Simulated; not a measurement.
# Y2Ir: a trial structure relaxed

Where does Y2Ir go from the start given, AlB2 type (P6/mmm, No. 191)?

Computed with an electronic-structure code (DFT PBE, scalar-relativistic, plane waves, PAW, unless a step's input says otherwise).

**1. The system as given**

It takes space group P6/mmm (No. 191, hexagonal). The conventional cell has a = 4.062 Å, b = 4.062 Å, c = 4.386 Å, α = 90.00°, β = 90.00°, γ = 120.00°. Around Y (site symmetry -6m2) lie 3 Y at 2.35 Å. Ir (site symmetry 6/mmm) has 12 Y at 3.21 Å as nearest neighbours.

As a file:

```
Y Ir
1.0
     4.06210    0.00000    0.00000
    -2.03105    3.51788    0.00000
     0.00000    0.00000    4.38599
Y Ir
2 1
Direct
  0.33333 0.66667 0.50000
  0.66667 0.33333 0.50000
  0.00000 0.00000 0.00000
```

**2. Probe: one point at the start**

Contents of input.yaml:

```yaml
crystal:
  lattice:
    - [4.0620969207, 0.0, 0.0]
    - [-2.0310484603, 3.5178791259, 0.0]
    - [0.0, 0.0, 4.3859850472]
  atoms:
    - { symbol: "Y", position: [0.3333333333, 0.6666666667, 0.5] }
    - { symbol: "Y", position: [0.6666666667, 0.3333333333, 0.5] }
    - { symbol: Ir, position: [0.0, 0.0, 0.0] }
basis:
  ecutwfc: 420
kpoints:
  mp_grid: { grid: [6, 6, 4] }
hamiltonian:
  xc: pbe
scf:
  occupations: { method: gaussian, width: 0.1 }
  lower_state_search: "off"
output:
  forces: true
  stress: true
  eigenvalues: true
```

Run with:

```bash
$ dft run input.yaml --threads 1 --pin off --max-ram 2560MiB --backend cpu --events-out ev --progress --plain --runs-dir out
```

Standard output (excerpt; [...] marks lines left out):

```text
[...]
SCF converged after 7 iterations
Free energy (F): -19627.417378 eV
[...]
E sigma→0 (E₀):  -19627.408171 eV
Entropy (-TS):   -0.018415 eV (-6.138 meV/atom)
Fermi energy:    15.055738 eV
[...]
--- Forces (eV/Å), atoms counted from 1 ---
  atom   1  Y      0.00000000    -0.00000000     0.00000000
  atom   2  Y     -0.00000000     0.00000000     0.00000000
  atom   3  Ir     0.00000000    -0.00000000     0.00000000
[...]
--- Stress (GPa, compression-positive) ---
       37.163564       0.000000       0.000000
        0.000000      37.163564       0.000000
        0.000000       0.000000     -29.789028
  P = ⅓ Tr σ = 14.8460 GPa (148.460 kbar)
--- Band table (eV; the first three rows and the last of 21) ---
  k-point 0: bands = ["-75.9273", "-32.8874", "-32.7572", "-32.7572", "-28.5511", "-26.2027", "-10.0374", "-10.0374", "-7.9646", "-6.1969", "-5.7968", "-5.7968", "9.5580", "11.8021", "13.4065", "13.4065", "13.7269", "13.7269", "15.5461", "15.5461", "16.6782", "16.9031", "16.9031", "19.1100"]
[...]
```

Wall time 2.8 s (1 thread of Intel Xeon Platinum 8259CL at 2.50GHz (Skylake/Cascade Lake), shared host); peak memory 0.39 GiB.

Read-out: pressure 14.8 GPa, largest force 0.00 eV/Å, gap on this mesh none (metal). With stress or forces this large, a rough relaxation on a coarse mesh goes ahead of the careful one.

**3. Rough relaxation on the coarse mesh**

Edit input.yaml of step 2 so:

```diff
@@ -22 +22,6 @@
   eigenvalues: true
+relax:
+  adjacent_minimum: "off"
+  f_tol: 0.04
+  max_steps: 70
+  cell: { stress_tol: 0.4 }
```

Run with:

```bash
$ dft run input.yaml --threads 1 --pin off --max-ram 2560MiB --backend cpu --events-out ev --progress --plain --runs-dir out
```

Standard output:

```text
Warning: RAYON_NUM_THREADS=1 ignored (pool sized by the plan → 1); use --threads N
Engine: dft, x86_64-unknown-linux-gnu
Pseudopotentials: kind: paw
Pseudopotential: Y, paw, valence charge 11, recommended cutoff 420 eV (normal), Y.paw
Pseudopotential: Ir, paw, valence charge 17, recommended cutoff 420 eV (normal), Ir.paw
Functional definition: PBE
  parameter kappa = 0.804
  parameter beta = 0.06672455060314922
  exchange = pbe_x(kappa = kappa, mu = beta*pi^2/3)
  correlation = pbe_c(beta = beta)
Crystal: 3 atoms, lattice volume = 62.676 Å³
Basis set: ecut = 420 eV, 1215 PW (Γ), exchange–correlation on 60×60×60 points (8 copies of the dense FFT grid, shifted against one another)
Bands: 24, of which v1, the nominal top of the filled ones, is band 20 counted from 1 (19 counted from 0)
Symmetry: 24 space group operations
Space group: P6/mmm (ITA 191), of the structure as read, at distance tolerance 4.0e-5 Å
k-points: 21 of 144
Non-local potential: Y, projectors of the file, l = 0: 3, l = 1: 2, l = 2: 2, l = 3: 1
Non-local potential: Ir, projectors of the file, l = 0: 3, l = 1: 2, l = 2: 2, l = 3: 1
PAW form: soft (Blöchl's): semilocal exchange-correlation on the pseudo side does not see the compensation charge
PAW one-centre angular grid: Y, 590 points (default); XC on 64 Gauss nodes
PAW one-centre angular grid: Ir, 590 points (default); XC on 64 Gauss nodes
Initial density: superposition of atomic densities (neutral atoms: chi_scale 0, normalization atom), corrected by the library's trained network
Initial wavefunctions: pseudopotential atomic-orbital guess
Functional: x = pbe(κ = 0.804, μ = 0.2195149727645171), c = pbe(β = 0.06672455060314922)
SCF iter   1: F=—  HF=-19627.455876 eV  |F-HF|=—  |Δ(HF+E_count)|=         —  Δρ=1.31e-2  dr2=1.53e-1  ethr=1.77e-3  ⟨swp⟩=5.4  Hψ=2039  notcnv=0
preconditioner: auto → Kerker (q_TF=auto, 2.521 Å⁻¹)  [metal: Δε(μ)=0.036 eV  Ē_g=3.583 eV  σ=0.100 eV  W_gap=0.20  n_scr=20 (ndim 8)  ℏωp=18.2 eV  f_vac=0.000  D(μ)=3.80/eV (n_scr^D=28)]
SCF iter   2: F=—  HF=-19627.438572 eV  |F-HF|=—  |Δ(HF+E_count)|=   1.73e-2  Δρ=8.53e-3  dr2=7.76e-2  ethr=3.92e-4  ⟨swp⟩=1.0  Hψ=672  notcnv=0
SCF iter   3: F=—  HF=-19627.418040 eV  |F-HF|=—  |Δ(HF+E_count)|=   2.05e-2  Δρ=1.48e-3  dr2=2.93e-3  ethr=1.99e-4  ⟨swp⟩=2.0  Hψ=650  notcnv=0  defer=2
SCF iter   4: F=—  HF=-19627.417456 eV  |F-HF|=—  |Δ(HF+E_count)|=   5.84e-4  Δρ=3.29e-4  dr2=6.39e-5  ethr=7.52e-6  ⟨swp⟩=2.1  Hψ=752  notcnv=0  defer=2
SCF iter   5: F=—  HF=-19627.417377 eV  |F-HF|=—  |Δ(HF+E_count)|=   7.91e-5  Δρ=1.07e-4  dr2=8.19e-6  ethr=1.64e-7  ⟨swp⟩=2.8  Hψ=855  notcnv=0  defer=3
SCF iter   6: F=—  HF=-19627.417378 eV  |F-HF|=—  |Δ(HF+E_count)|=   1.68e-6  Δρ=2.10e-5  dr2=2.88e-7  ethr=2.10e-8  ⟨swp⟩=2.6  Hψ=774  notcnv=0  defer=3
SCF iter   7: F=-19627.417378 eV  HF=-19627.417378 eV  |F-HF|=4.95e-10  |Δ(HF+E_count)|=   4.91e-8  Δρ=5.67e-6  dr2=2.11e-8  ethr=2.56e-10  ⟨swp⟩=6.1  Hψ=1877  notcnv=0
SCF 1 converged in 7 iterations: F = -19627.417378 eV  dr2 = 2.11e-8
relax step   1: F+E_penalty+E_count = -19627.41737823 eV  Δ(F+E_penalty+E_count) = +0.000e0 eV  max|allowed force component| = 5.243e-17 eV/Å  Δτ_max = 0.0000 Å  P = +14.846 GPa  Ω = 62.676 Å³  (7 SCF iters, dr2 threshold 1.00e-7 eV, accepted)
Crystal: 3 atoms, lattice volume = 64.950 Å³
Basis set: ecut = 420 eV, 1231 PW (Γ), exchange–correlation on 60×60×60 points (8 copies of the dense FFT grid, shifted against one another)
Initial density: handed on by an earlier stage of this run
Initial wavefunctions: those handed on with the density
iter 1 solved again at ethr=2.19e-3 eV; its pass at ethr=3.10e-3 eV (dr2=8.53e-1 eV) is discarded
SCF iter   1: F=—  HF=-19629.176983 eV  |F-HF|=—  |Δ(HF+E_count)|=         —  Δρ=2.14e-2  dr2=8.60e-1  ethr=2.19e-3  ⟨swp⟩=1.0  Hψ=2926  notcnv=0
preconditioner: auto → Kerker (q_TF=auto, 2.506 Å⁻¹)  [metal: Δε(μ)=0.121 eV  Ē_g=3.783 eV  σ=0.100 eV  W_gap=0.49  n_scr=20 (ndim 8)  ℏωp=17.8 eV  f_vac=0.000  D(μ)=2.59/eV (n_scr^D=20)]
SCF iter   2: F=—  HF=-19629.088670 eV  |F-HF|=—  |Δ(HF+E_count)|=   8.83e-2  Δρ=1.06e-2  dr2=2.25e-1  ethr=2.19e-3  ⟨swp⟩=1.0  Hψ=504  notcnv=0
SCF iter   3: F=—  HF=-19629.053149 eV  |F-HF|=—  |Δ(HF+E_count)|=   3.55e-2  Δρ=1.67e-3  dr2=3.03e-3  ethr=5.76e-4  ⟨swp⟩=1.6  Hψ=617  notcnv=0  defer=1
SCF iter   4: F=—  HF=-19629.052456 eV  |F-HF|=—  |Δ(HF+E_count)|=   6.93e-4  Δρ=4.52e-4  dr2=2.72e-4  ethr=7.78e-6  ⟨swp⟩=2.1  Hψ=719  notcnv=0  defer=1
SCF iter   5: F=—  HF=-19629.052328 eV  |F-HF|=—  |Δ(HF+E_count)|=   1.28e-4  Δρ=1.53e-4  dr2=3.10e-5  ethr=6.98e-7  ⟨swp⟩=2.2  Hψ=672  notcnv=0  defer=1
SCF iter   6: F=—  HF=-19629.052327 eV  |F-HF|=—  |Δ(HF+E_count)|=   1.21e-6  Δρ=3.34e-5  dr2=1.32e-6  ethr=7.94e-8  ⟨swp⟩=2.0  Hψ=581  notcnv=0  defer=1
SCF iter   7: F=-19629.052327 eV  HF=-19629.052327 eV  |F-HF|=1.68e-8  |Δ(HF+E_count)|=   8.51e-8  Δρ=6.74e-6  dr2=5.30e-8  ethr=7.69e-10  ⟨swp⟩=5.6  Hψ=1984  notcnv=0
SCF 2 converged in 7 iterations: F = -19629.052327 eV  dr2 = 5.30e-8
relax step   2: F+E_penalty+E_count = -19629.05232660 eV  Δ(F+E_penalty+E_count) = -1.635e0 eV  max|allowed force component| = 1.480e-16 eV/Å  Δτ_max = 0.0000 Å  P = +7.095 GPa  Ω = 64.950 Å³  energy of the carried Pulay correction = -2.311e-4 eV  (7 SCF iters, dr2 threshold 3.00e-7 eV, accepted)
Crystal: 3 atoms, lattice volume = 64.951 Å³
Basis set: ecut = 420 eV, 1291 PW (Γ), exchange–correlation on 60×60×60 points (8 copies of the dense FFT grid, shifted against one another)
iter 1 solved again at ethr=4.51e-4 eV; its pass at ethr=3.10e-3 eV (dr2=1.76e-1 eV) is discarded
SCF iter   1: F=—  HF=-19630.134498 eV  |F-HF|=—  |Δ(HF+E_count)|=         —  Δρ=9.93e-3  dr2=1.78e-1  ethr=4.51e-4  ⟨swp⟩=1.0  Hψ=2939  notcnv=0
preconditioner: auto → Kerker (q_TF=auto, 2.506 Å⁻¹)  [metal: Δε(μ)=0.108 eV  Ē_g=3.731 eV  σ=0.100 eV  W_gap=0.46  n_scr=20 (ndim 8)  ℏωp=17.8 eV  f_vac=0.000  D(μ)=3.67/eV (n_scr^D=28)]
SCF iter   2: F=—  HF=-19630.114796 eV  |F-HF|=—  |Δ(HF+E_count)|=   1.97e-2  Δρ=5.39e-3  dr2=5.38e-2  ethr=4.51e-4  ⟨swp⟩=1.0  Hψ=504  notcnv=0
preconditioner: auto → Resta (q_TF=auto, 2.506 Å⁻¹)  ε∞=24.4  [insulator: Δε(μ)=0.135 eV  Ē_g=3.687 eV  σ=0.100 eV  W_gap=0.59  n_scr=20 (ndim 8)  ℏωp=17.8 eV  f_vac=0.000  D(μ)=3.63/eV (n_scr^D=28)  ε∞_Penn≈24.4]
SCF iter   3: F=—  HF=-19630.105328 eV  |F-HF|=—  |Δ(HF+E_count)|=   9.47e-3  Δρ=7.57e-4  dr2=4.57e-4  ethr=1.38e-4  ⟨swp⟩=1.8  Hψ=566  notcnv=0
SCF iter   4: F=—  HF=-19630.105253 eV  |F-HF|=—  |Δ(HF+E_count)|=   7.48e-5  Δρ=1.96e-4  dr2=2.93e-5  ethr=1.17e-6  ⟨swp⟩=2.3  Hψ=753  notcnv=0
SCF iter   5: F=—  HF=-19630.105176 eV  |F-HF|=—  |Δ(HF+E_count)|=   7.67e-5  Δρ=3.99e-5  dr2=9.41e-7  ethr=7.52e-8  ⟨swp⟩=2.2  Hψ=743  notcnv=0
SCF iter   6: F=-19630.105177 eV  HF=-19630.105177 eV  |F-HF|=5.76e-9  |Δ(HF+E_count)|=   3.08e-7  Δρ=7.03e-6  dr2=3.22e-8  ethr=7.69e-10  ⟨swp⟩=5.5  Hψ=2000  notcnv=0
SCF 3 converged in 6 iterations: F = -19630.105177 eV  dr2 = 3.22e-8
relax step   3: F+E_penalty+E_count = -19630.10517670 eV  Δ(F+E_penalty+E_count) = -1.053e0 eV  max|allowed force component| = 2.035e-16 eV/Å  Δτ_max = 0.0000 Å  P = +4.915 GPa  Ω = 64.951 Å³  energy of the carried Pulay correction = -2.002e-4 eV  (6 SCF iters, dr2 threshold 3.00e-7 eV, accepted)
[... from here on, the SCF cycles and remarks between the steps are left out ...]
relax step   4: F+E_penalty+E_count = -19631.01667584 eV  Δ(F+E_penalty+E_count) = -9.115e-1 eV  max|allowed force component| = 3.701e-17 eV/Å  Δτ_max = 0.0000 Å  P = +3.487 GPa  Ω = 64.464 Å³  energy of the carried Pulay correction = -1.137e-4 eV  (6 SCF iters, dr2 threshold 3.00e-7 eV, accepted)
relax step   5: F+E_penalty+E_count = -19631.74078704 eV  Δ(F+E_penalty+E_count) = -7.241e-1 eV  max|allowed force component| = 8.635e-17 eV/Å  Δτ_max = 0.0000 Å  P = +3.175 GPa  Ω = 63.428 Å³  energy of the carried Pulay correction = +3.566e-5 eV  (6 SCF iters, dr2 threshold 3.00e-7 eV, accepted)
relax step   6: F+E_penalty+E_count = -19632.32511881 eV  Δ(F+E_penalty+E_count) = -5.843e-1 eV  max|allowed force component| = 1.604e-16 eV/Å  Δτ_max = 0.0000 Å  P = +2.747 GPa  Ω = 62.275 Å³  energy of the carried Pulay correction = +2.019e-4 eV  (7 SCF iters, dr2 threshold 3.00e-7 eV, accepted)
relax step   7: F+E_penalty+E_count = -19632.65111199 eV  Δ(F+E_penalty+E_count) = -3.260e-1 eV  max|allowed force component| = 1.203e-16 eV/Å  Δτ_max = 0.0000 Å  P = +4.231 GPa  Ω = 60.803 Å³  energy of the carried Pulay correction = +4.094e-4 eV  (6 SCF iters, dr2 threshold 3.00e-7 eV, accepted)
relax step   8: F+E_penalty+E_count = -19632.68563724 eV  Δ(F+E_penalty+E_count) = -3.453e-2 eV  max|allowed force component| = 7.710e-17 eV/Å  Δτ_max = 0.0000 Å  P = -1.348 GPa  Ω = 63.652 Å³  energy of the carried Pulay correction = +7.526e-5 eV  (6 SCF iters, dr2 threshold 3.00e-7 eV, accepted)
relax step   9: F+E_penalty+E_count = -19632.68913041 eV  Δ(F+E_penalty+E_count) = -3.493e-3 eV  max|allowed force component| = 3.392e-17 eV/Å  Δτ_max = 0.0000 Å  P = +0.002 GPa  Ω = 62.896 Å³  energy of the carried Pulay correction = +1.635e-4 eV  (6 SCF iters, dr2 threshold 3.00e-7 eV, accepted)
relax step  10: F+E_penalty+E_count = -19632.74780179 eV  Δ(F+E_penalty+E_count) = -5.867e-2 eV  max|allowed force component| = 2.313e-17 eV/Å  Δτ_max = 0.0000 Å  P = +1.571 GPa  Ω = 62.896 Å³  stress off target by 2.23e0 GPa  SCF on the basis re-selected at this cell (its energy is not comparable with the rows above)  (6 SCF iters)
relax step  11: F+E_penalty+E_count = -19632.75456001 eV  Δ(F+E_penalty+E_count) = -6.758e-3 eV  max|allowed force component| = 6.785e-17 eV/Å  Δτ_max = 0.0000 Å  P = +0.329 GPa  Ω = 63.712 Å³  energy of the carried Pulay correction = -1.039e-4 eV  (6 SCF iters, dr2 threshold 3.00e-7 eV, accepted)
iter 1 solved again at ethr=4.10e-8 eV; its pass at ethr=3.10e-3 eV (dr2=1.60e-5 eV) is discarded
SCF iter   1: F=—  HF=-19632.754636 eV  |F-HF|=—  |Δ(HF+E_count)|=         —  Δρ=8.28e-5  dr2=1.16e-7  ethr=4.10e-8  ⟨swp⟩=3.2  Hψ=3247  notcnv=0
preconditioner: auto → none  [metal: Δε(μ)=0.035 eV  Ē_g=12.831 eV  σ=0.100 eV  W_gap=0.20  n_scr=8 (ndim 8)  ℏωp=24.2 eV  f_vac=0.000  D(μ)=2.05/eV (n_scr^D=8)]
SCF iter   2: F=—  HF=-19632.754640 eV  |F-HF|=—  |Δ(HF+E_count)|=   3.90e-6  Δρ=4.13e-5  dr2=2.73e-8  ethr=2.97e-10  ⟨swp⟩=2.3  Hψ=794  notcnv=0
iter 3 did not close the SCF: its close was put off for the readings that it lacked (scf_convergence_deferred on its scf_iter line)
SCF iter   3: F=-19632.754643 eV  HF=-19632.754643 eV  |F-HF|=2.88e-9  |Δ(HF+E_count)|=   3.46e-6  Δρ=1.44e-6  dr2=4.11e-10  ethr=7.00e-11  ⟨swp⟩=1.2  Hψ=565  notcnv=0
iter 4 did not close the SCF: its close was put off for the readings that it lacked (scf_convergence_deferred on its scf_iter line)
SCF iter   4: F=-19632.754643 eV  HF=-19632.754643 eV  |F-HF|=1.31e-10  |Δ(HF+E_count)|=   2.94e-9  Δρ=3.24e-7  dr2=1.41e-11  ethr=1.05e-12  ⟨swp⟩=2.0  Hψ=888  notcnv=0
iter 5 did not close the SCF: its close was put off for the readings that it lacked (scf_convergence_deferred on its scf_iter line)
SCF iter   5: F=-19632.754643 eV  HF=-19632.754643 eV  |F-HF|=1.46e-11  |Δ(HF+E_count)|=  1.16e-10  Δρ=7.40e-8  dr2=9.21e-13  ethr=1.00e-12  ⟨swp⟩=1.0  Hψ=504  notcnv=0
iter 6 did not close the SCF: its close was put off for the readings that it lacked (scf_convergence_deferred on its scf_iter line)
SCF iter   6: F=-19632.754643 eV  HF=-19632.754643 eV  |F-HF|=3.64e-12  |Δ(HF+E_count)|=  1.09e-11  Δρ=5.36e-9  dr2=1.03e-14  ethr=1.00e-12  ⟨swp⟩=1.0  Hψ=504  notcnv=0
SCF iter   7: F=-19632.754643 eV  HF=-19632.754643 eV  |F-HF|=1.09e-11  |Δ(HF+E_count)|=  1.09e-11  Δρ=1.40e-9  dr2=9.31e-16  ethr=1.00e-12  ⟨swp⟩=1.0  Hψ=1092  notcnv=0
SCF 12 converged in 7 iterations: F = -19632.754643 eV  dr2 = 9.31e-16
relax step  12: F+E_penalty+E_count = -19632.75464303 eV  Δ(F+E_penalty+E_count) = -8.302e-5 eV  max|allowed force component| = 9.560e-17 eV/Å  Δτ_max = 0.0000 Å  P = +0.324 GPa  Ω = 63.712 Å³  stress off target by 3.29e-1 GPa  SCF on the basis re-selected at this cell (its energy is not comparable with the rows above)  (7 SCF iters)
basis re-selected at this cell: Δ(F+E_penalty+E_count) = -8.302e-5 eV, ΔP = -0.005 GPa vs the last step (what re-selecting the basis moved, of the pressure what is left beyond the Pulay correction that the steps carried, after the strain that the cell walked since its last selection, with what the two solves' SCF thresholds leave and, on support functions, any second-order correction that the steps lacked; it is no measure of the basis error at this ecutwfc). This SCF's stress stands 3.29e-1 GPa from its target on what of the cell is left free (relax.cell.stress_tol is 4.00e-1 GPa) and its largest allowed force component is 9.56e-17 eV/Å (relax.f_tol is 4.00e-2 eV/Å): within both
SCF converged after 7 iterations
Free energy (F): -19632.754643 eV
Harris-Foulkes:  -19632.754643 eV  (|F-HF|=1.09e-11)
Internal energy: -19632.744390 eV  (E = F + TS)
E sigma→0 (E₀):  -19632.749517 eV
Entropy (-TS):   -0.010253 eV (-3.418 meV/atom)
Fermi energy:    15.291829 eV
--- Per-component energies (eV) ---
  E_band       = -346.955341
  E_kinetic    = 1237.788978
  E_local      = -2600.412953  (includes V_loc(G=0)·N_el)
  E_nonlocal   = 173.828418
  E_hartree    = 940.957572
  E_xc         = -616.937631
  E_vxc        = -701.359707  (∫ρ·V_xc dr)
  E_paw        = -14874.315566  (= ΣΔE_a)
  E_vpaw       = -338.715296  (= ΣTr[D̂ρ^β])
  E_aug_tail   = 0.000074  (compensation charges beyond the density's cutoff)
  E_ewald      = -3893.653283
  E_smearing   = -0.010253  (= −TS)
  E_closure    = 0.000000  (closes the sum)
  Σ components = -19632.754643   (vs F -19632.754643, Δ=0.00e0)
--- Forces (eV/Å), atoms counted from 1 ---
  atom   1  Y     -0.00000000    -0.00000000     0.00000000
  atom   2  Y      0.00000000     0.00000000     0.00000000
  atom   3  Ir    -0.00000000     0.00000000     0.00000000
  max |Σ_I F_I| component: 1.85e-17 eV/Å
--- Stress (GPa, compression-positive) ---
        0.322363      -0.000000       0.000000
       -0.000000       0.322363       0.000000
        0.000000       0.000000       0.328510
  P = ⅓ Tr σ = 0.3244 GPa (3.244 kbar)
--- Band table (eV; the first three rows and the last of 21) ---
  k-point 0: bands = ["-76.2201", "-33.0934", "-33.0068", "-33.0068", "-27.2884", "-26.8007", "-7.9463", "-7.9463", "-6.6864", "-6.5026", "-6.5026", "-6.3095", "9.1484", "11.8072", "13.3648", "13.3648", "14.3864", "14.3864", "15.1143", "15.1143", "15.5234", "16.2371", "17.6309", "17.6309"]
  k-point 1: bands = ["-76.2185", "-33.1407", "-33.0025", "-33.0025", "-27.2270", "-26.7459", "-7.8667", "-7.8667", "-7.2780", "-6.8032", "-6.4520", "-6.4520", "10.5116", "12.7424", "12.7424", "12.9129", "12.9613", "12.9613", "16.4866", "16.4866", "16.7219", "17.3191", "17.3191", "18.3928"]
  k-point 2: bands = ["-76.2170", "-33.1877", "-32.9982", "-32.9982", "-27.1645", "-26.6903", "-7.8174", "-7.7851", "-7.7851", "-7.2629", "-6.4006", "-6.4006", "12.0816", "12.0816", "12.2589", "12.2589", "12.8285", "13.4134", "16.8399", "16.8399", "17.0608", "17.1348", "17.1348", "18.4667"]
  k-point 20: bands = ["-76.2170", "-33.1872", "-32.9984", "-32.9984", "-26.9334", "-26.9334", "-7.9795", "-7.5408", "-7.5408", "-7.1002", "-7.1002", "-6.1513", "11.3816", "12.5186", "12.5186", "13.7282", "13.7282", "14.1166", "14.5461", "14.5461", "16.1979", "16.7824", "16.7824", "19.1431"]
--- Relaxed structure (10 steps of the walk, 10 accepted, 2 SCFs on fresh bases) ---
  F+E_penalty+E_count = -19632.75464303 eV   max|allowed force component| = 9.560e-17 eV/Å   (the final SCF, on the basis selected at the relaxed cell)
  cell:  # Å, volume = 63.7123 Å³
    - [4.870175709169839, -3.4609882036323e-11, 0.0]
    - [-2.4350878545549457, 4.21769588505228, 0.0]
    - [0.0, 0.0, 3.1017263129485317]
  atoms:
    - { symbol: Y, position: [0.33333333333333326, 0.6666666666666664, 0.5] }
    - { symbol: Y, position: [0.6666666666666665, 0.33333333333333326, 0.5] }
    - { symbol: Ir, position: [1.980702573098206e-34, 2.571963976220011e-34, 0.0] }
```

It took 32 s on 1 thread of Intel Xeon Platinum 8259CL at 2.50GHz (Skylake/Cascade Lake), shared host; peak memory 0.4 GiB.

Relaxation path:

```
step  energy from step 1 (eV/cell)  largest force component (eV/Å)  pressure (GPa)  volume (Å³)
   1                        0.0000                          0.0000           14.85        62.68
   2                       -1.6349                          0.0000            7.09        64.95
   3                       -2.6878                          0.0000            4.91        64.95
   4                       -3.5993                          0.0000            3.49        64.46
   5                       -4.3234                          0.0000            3.18        63.43
   6                       -4.9077                          0.0000            2.75        62.27
   7                       -5.2337                          0.0000            4.23        60.80
   8                       -5.2683                          0.0000           -1.35        63.65
   9                       -5.2718                          0.0000            0.00        62.90
  10                       -5.3304                          0.0000            1.57        62.90
  11                       -5.3372                          0.0000            0.33        63.71
  12                       -5.3373                          0.0000            0.32        63.71
```

Step 1 is the start. Steps 10, 12 each repeat the geometry before them on a plane-wave basis chosen anew, so the energy can jump there without any move.

|  | before | after | change |
| --- | --- | --- | --- |
| a (Å) | 4.062 | 4.870 | +19.9 % |
| b (Å) | 4.062 | 4.870 | +19.9 % |
| c (Å) | 4.386 | 3.102 | -29.3 % |
| volume (Å³/atom) | 20.89 | 21.24 | +1.7 % |
| shortest distance (Å) | 2.345 | 2.812 | +19.9 % |
| space group (0.01 Å) | P6/mmm | P6/mmm | same |

Forces and stress were held to the start's 24 operations: a distortion of lower symmetry was not tested.

(Continued in part 2 of 2.)
